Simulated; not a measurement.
# Zn3CdS4: the cost of one run

Method: DFT PBE, scalar-relativistic, plane waves, PAW.

1 further run of the same task is left out (set aside as unsound or not needed). Runs told in other sessions of the task aren't counted.

## Step 1: The starting structure

Symmetry: I-42m, No. 121, tetragonal system. The conventional cell has a = 5.568 Å, b = 5.568 Å, c = 11.088 Å, α = 90.00°, β = 90.00°, γ = 90.00°. Around Zn (site symmetry -4) lie 4 S at 2.37 Å. Zn (site symmetry -42m) has 4 S at 2.36 Å in its first shell of neighbours. Cd (site symmetry -42m) has 4 S at 2.54 Å in its first shell of neighbours. S (site symmetry m) has 3 Zn at 2.36 to 2.37 Å and 1 Cd at 2.54 Å in its first shell of neighbours.

Coordinates:

```
Zn Cd S
1.0
    -2.78417    2.78417    5.54408
     2.78417   -2.78417    5.54408
     2.78417    2.78417   -5.54408
Zn Cd S
3 1 4
Direct
  0.75000 0.25000 0.50000
  0.50000 0.50000 0.00000
  0.25000 0.75000 0.50000
  0.00000 0.00000 0.00000
  0.86671 0.39592 0.00000
  0.60408 0.60408 0.47079
  0.39592 0.86671 0.00000
  0.13329 0.13329 0.52922
```

The cell was relaxed beforehand at this level, from a generated guess; it is a trial structure. At a tolerance of 0.02 Å it has space group I-42m (No. 121); it has 21.49 Å³/atom, an uncorrected energy of -0.77 eV/atom over the elements and, on its mesh, gap 1.68 eV.

## Step 2: Volume × 0.97

File input.yaml:

```yaml
crystal:
  lattice:
    - [-2.7560413862, 2.7560413862, 5.4880727892]
    - [2.7560413862, -2.7560413862, 5.4880727892]
    - [2.7560413862, 2.7560413862, -5.4880727892]
  atoms:
    - { symbol: Zn, position: [0.75, 0.25, 0.5] }
    - { symbol: Zn, position: [0.5, 0.5, 0.0] }
    - { symbol: Zn, position: [0.25, 0.75, 0.5] }
    - { symbol: Cd, position: [0.0, 0.0, 0.0] }
    - { symbol: S, position: [0.86671, 0.395925, 0.0] }
    - { symbol: S, position: [0.604075, 0.604075, 0.470785] }
    - { symbol: S, position: [0.395925, 0.86671, 0.0] }
    - { symbol: S, position: [0.13329, 0.13329, 0.529215] }
basis:
  ecutwfc: 420
kpoints:
  mp_grid: { grid: [8, 8, 8] }
hamiltonian:
  xc: pbe
scf:
  occupations: { method: gaussian, width: 0.02 }
output:
  forces: true
  stress: true
  eigenvalues: true
relax:
  adjacent_minimum: "off"
  f_tol: 0.01
  max_steps: 30
  cell: { stress_tol: 0.1, fix: [volume] }
```

Command:

```console
> dft run input.yaml --threads 4 --pin off --max-ram 8192MiB --backend cpu --events-out ev --progress --plain --runs-dir out
```

**Question.** How long does this run take on 4 threads of Intel Xeon Platinum 8375C at 2.90GHz (Ice Lake), shared host, and how much memory does it need?

About 18 s, with a peak of 0.77 GiB.
